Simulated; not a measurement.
**doublet [GaH3]+ at 6 levels**

We compute a comparison of 6 runs (U-revPBE/STO-3G, UBHLYP/STO-3G, UBLYP/STO-3G, USVWN5/STO-3G, RPA@PBE/STO-3G, UCCSD(T)/STO-3G) of doublet [GaH3]+. 

Program for the calculation: unnamed code.

81 further runs of the same task are left out: 49 that didn't finish, 32 set aside as unsound or not needed.

## 1. Starting point

[GaH3]+: 4 atoms, total charge +1, spin state doublet. SMILES of the parent species: `[H][Ga]([H])[H]`. Geometry: a GFN2-xTB relaxation, a rough one for these elements and not checked as a minimum. That shape belongs to the parent species and isn't relaxed for this state.

Bond lengths: Ga1–H2 1.567 Å, Ga1–H3 1.567 Å, Ga1–H4 1.566 Å. Angles: H2–Ga1–H3 120.0°, H2–Ga1–H4 120.0°, H3–Ga1–H4 120.0°.

## 2. The energy at U-revPBE/STO-3G (run 1)

molecule.yaml reads:

```yaml
crystal:
  periodic: [false, false, false]
  atoms:
    - {symbol: Ga, position_ang: [-0.000160, 0.000060, 0.001280]}
    - {symbol: H, position_ang: [1.566090, -0.029140, 0.013370]}
    - {symbol: H, position_ang: [-0.757820, 1.371010, -0.018620]}
    - {symbol: H, position_ang: [-0.808110, -1.341930, 0.003970]}
basis:
  gaussian:
    orbitals: STO-3G
total_charge: 1
magnetization:
  spin_polarized: true
  initial_magnetization: 1
hamiltonian:
  xc: {name: revPBE}
accuracy: high
```

On the command line:

```
$ dft run molecule.yaml --threads 1 --pin off --max-ram 2610MiB --events-out events.jsonl --progress --plain --runs-dir runs
```

The program printed:

```text
Warning: RAYON_NUM_THREADS=1 ignored (pool sized by the plan → 1); use --threads N
Functional definition: revPBE
  name "revPBE"
  parameter kappa = 1.245
  parameter beta = 0.06672455060314922
  exchange = pbe_x(kappa = kappa, mu = beta*pi^2/3)
  correlation = pbe_c(beta = beta)
262 factors; integrals over basis functions are off by at most 5.8e-9 eV
mean field evaluation 1: about -51050.3324 eV, gradient 2.6e2 eV
mean field evaluation 2: about -51752.0383 eV, gradient 4.9e1 eV
mean field evaluation 4: about -50993.0136 eV, gradient 1.7e2 eV
mean field evaluation 8: about -51777.7305 eV, gradient 3.9e1 eV
mean field evaluation 16: about -51798.6366 eV, gradient 1.6e-2 eV
mean field evaluation 32: about -51798.6368 eV, gradient 1.6e-6 eV
mean field evaluation 64: about -51798.6354 eV, gradient 1.8e-1 eV
mean field evaluation 96: about -51798.5784 eV, gradient 1.5e0 eV
mean field evaluation 128: about -51798.5903 eV, gradient 2.2e0 eV
mean field -51798.63734689 eV, -1903.5648121208 hartree, gradient 2.1e-8 eV, S^2 0.750484; 20 other end points of the search recorded, 0 dependent functions left out
reference -51798.63734911 eV, -1903.5648122023 hartree; 17, 16 occupied and 4, 5 virtual orbitals, 262 factors
Total energy: -51798.63734911 eV, -1903.5648122023 hartree
```

It took 17 s on 1 thread of Arm Neoverse V1, shared host; peak memory 0.11 GiB.

## 3. A single-point energy at UBHLYP/STO-3G (run 2)

job.yaml reads:

```yaml
basis:
  gaussian: {orbitals: STO-3G}
crystal:
  periodic: [false, false, false]
  atoms:
    - symbol: Ga
      position_ang: [-0.000160, 0.000060, 0.001280]
    - symbol: H
      position_ang: [1.566090, -0.029140, 0.013370]
    - symbol: H
      position_ang: [-0.757820, 1.371010, -0.018620]
    - symbol: H
      position_ang: [-0.808110, -1.341930, 0.003970]
total_charge: 1
magnetization: {spin_polarized: true, initial_magnetization: 1}
hamiltonian: {xc: {name: BHLYP}}
accuracy: high
```

On the command line:

```
$ dft run job.yaml --threads 1 --pin off --max-ram 2610MiB --events-out events.jsonl --progress --plain --runs-dir runs
```

The program printed:

```text
Warning: RAYON_NUM_THREADS=1 ignored (pool sized by the plan → 1); use --threads N
Functional definition: BHLYP
  name "BHLYP"
  parameter a = 0.5
  exchange = (1 - a)*b88_x + a*exact_x
  correlation = lyp_c
262 factors; integrals over basis functions are off by at most 5.8e-9 eV
mean field evaluation 1: about -51680.5768 eV, gradient 1.4e2 eV
mean field evaluation 2: about -51785.7792 eV, gradient 3.8e1 eV
mean field evaluation 4: about -51804.0831 eV, gradient 6.5e0 eV
mean field evaluation 8: about -51804.3370 eV, gradient 9.7e-2 eV
mean field evaluation 16: about -51804.4417 eV, gradient 7.6e-1 eV
mean field evaluation 32: about -51804.7239 eV, gradient 1.4e-1 eV
mean field evaluation 64: about -51804.7205 eV, gradient 5.9e-4 eV
mean field evaluation 96: about -51804.6909 eV, gradient 5.7e-1 eV
mean field -51804.72072983 eV, -1903.7883723204 hartree, gradient 3.2e-8 eV, S^2 0.750529; 12 other end points of the search recorded, 0 dependent functions left out
reference -51804.72074714 eV, -1903.7883729566 hartree; 17, 16 occupied and 4, 5 virtual orbitals, 262 factors
Total energy: -51804.72074714 eV, -1903.7883729566 hartree
```

Run time: 39 s. Hardware: 1 thread of Arm Neoverse V1, shared host; peak memory 0.12 GiB.

Runs 3 to 4 aren't shown in full; the table further down has their settings and results.

## 4. The energy at RPA@PBE/STO-3G (run 5)

input.yaml reads:

```yaml
crystal:
  periodic: [false, false, false]
  atoms:
    - {symbol: Ga, position_ang: [-0.000160, 0.000060, 0.001280]}
    - {symbol: H, position_ang: [1.566090, -0.029140, 0.013370]}
    - {symbol: H, position_ang: [-0.757820, 1.371010, -0.018620]}
    - {symbol: H, position_ang: [-0.808110, -1.341930, 0.003970]}
basis:
  gaussian: {orbitals: STO-3G}
total_charge: 1
accuracy: high
magnetization: {spin_polarized: true, initial_magnetization: 1}
hamiltonian: {xc: pbe}
correlation: {method: rpa, frozen_orbitals: {Ga: 9, H: 0}}
```

On the command line:

```
$ dft run input.yaml --threads 1 --pin off --max-ram 2610MiB --events-out events.jsonl --progress --plain --runs-dir runs
```

The program printed, shortened:

```text
Warning: RAYON_NUM_THREADS=1 ignored (pool sized by the plan → 1); use --threads N
Functional definition: PBE
  name "PBE"
[...]
262 factors; integrals over basis functions are off by at most 5.8e-9 eV
[...]
mean field -51793.02352600 eV, -1903.3585080081 hartree, gradient 1.7e-8 eV, S^2 0.750454; 20 other end points of the search recorded, 0 dependent functions left out
9 core orbitals not correlated: weight in the atoms' cores, before any rotation towards them, 1.000 or more for the frozen orbitals, at most 0.000 for the correlated occupied ones
reference -51766.33335476 eV, -1902.3776623063 hartree; 8, 7 occupied and 4, 5 virtual orbitals, 262 factors
Total energy: -51771.56624396 eV, -1902.5699674374 hartree
```

Wall time 23 s (1 thread of Arm Neoverse V1, shared host); peak memory 0.12 GiB.

## 5. A single-point energy at UCCSD(T)/STO-3G (run 6)

job.yaml, as its differences from that of step 3:

```diff
@@ -1,3 +1 @@
-basis:
-  gaussian: {orbitals: STO-3G}
 crystal:
@@ -13,5 +11,8 @@
       position_ang: [-0.808110, -1.341930, 0.003970]
+basis:
+  gaussian: {orbitals: STO-3G}
 total_charge: 1
 magnetization: {spin_polarized: true, initial_magnetization: 1}
-hamiltonian: {xc: {name: BHLYP}}
+correlation: {method: ccsd_t, frozen_orbitals: {Ga: 9, H: 0}}
 accuracy: high
+scf: {omitted_lower_state_checks: [cluster_reference, increment]}
```

On the command line:

```
$ dft run job.yaml --threads 1 --pin off --max-ram 2610MiB --events-out events.jsonl --progress --plain --runs-dir runs
```

The program printed:

```text
Warning: RAYON_NUM_THREADS=1 ignored (pool sized by the plan → 1); use --threads N
[... 19 lines left out ...]
9 core orbitals not correlated: weight in the atoms' cores, before any rotation towards them, 0.999 or more for the frozen orbitals, at most 0.001 for the correlated occupied ones
[... 167 lines left out ...]
Total energy: -51770.03725552 eV, -1902.5137781487 hartree
Checks for a lower state left out: cluster_reference, increment
```

It took 1.7 s on 1 thread of Arm Neoverse V1, shared host.

## 6. Overview of the runs

| run | level | frozen core orbitals | energy (Eh) | ⟨S²⟩ | wall time |
| --- | --- | --- | --- | --- | --- |
| 1 | U-revPBE/STO-3G | – | -1903.564812 | 0.750 | 17 s |
| 2 | UBHLYP/STO-3G | – | -1903.788373 | 0.751 | 39 s |
| 3 | UBLYP/STO-3G | – | -1903.644529 | 0.750 | 22 s |
| 4 | USVWN5/STO-3G | – | -1900.449130 | 0.750 | 8.7 s |
| 5 | RPA@PBE/STO-3G | 9 | -1902.569967 | 0.750 | 23 s |
| 6 | UCCSD(T)/STO-3G | 9 | -1902.513778 | 0.751 | 1.7 s |

## 7. Outcome

| quantity | value |
| --- | --- |
| run 6: total energy | -1902.51378 Eh |
| run 6: correlation energy (9 core orbitals frozen) | -53.1 mEh |
| run 6: (T) correction | -0.47 mEh |
| run 6: ⟨S²⟩ of the reference determinant | 0.751 |
| run 6: T1 diagnostic | 0.004 |

Totals of different functionals can't be ranked against each other. In runs 1, 2, 3, 4, 5, 6 the basis is minimal, so the values are rough. All runs together took 1.9 min, the longest 39 s.
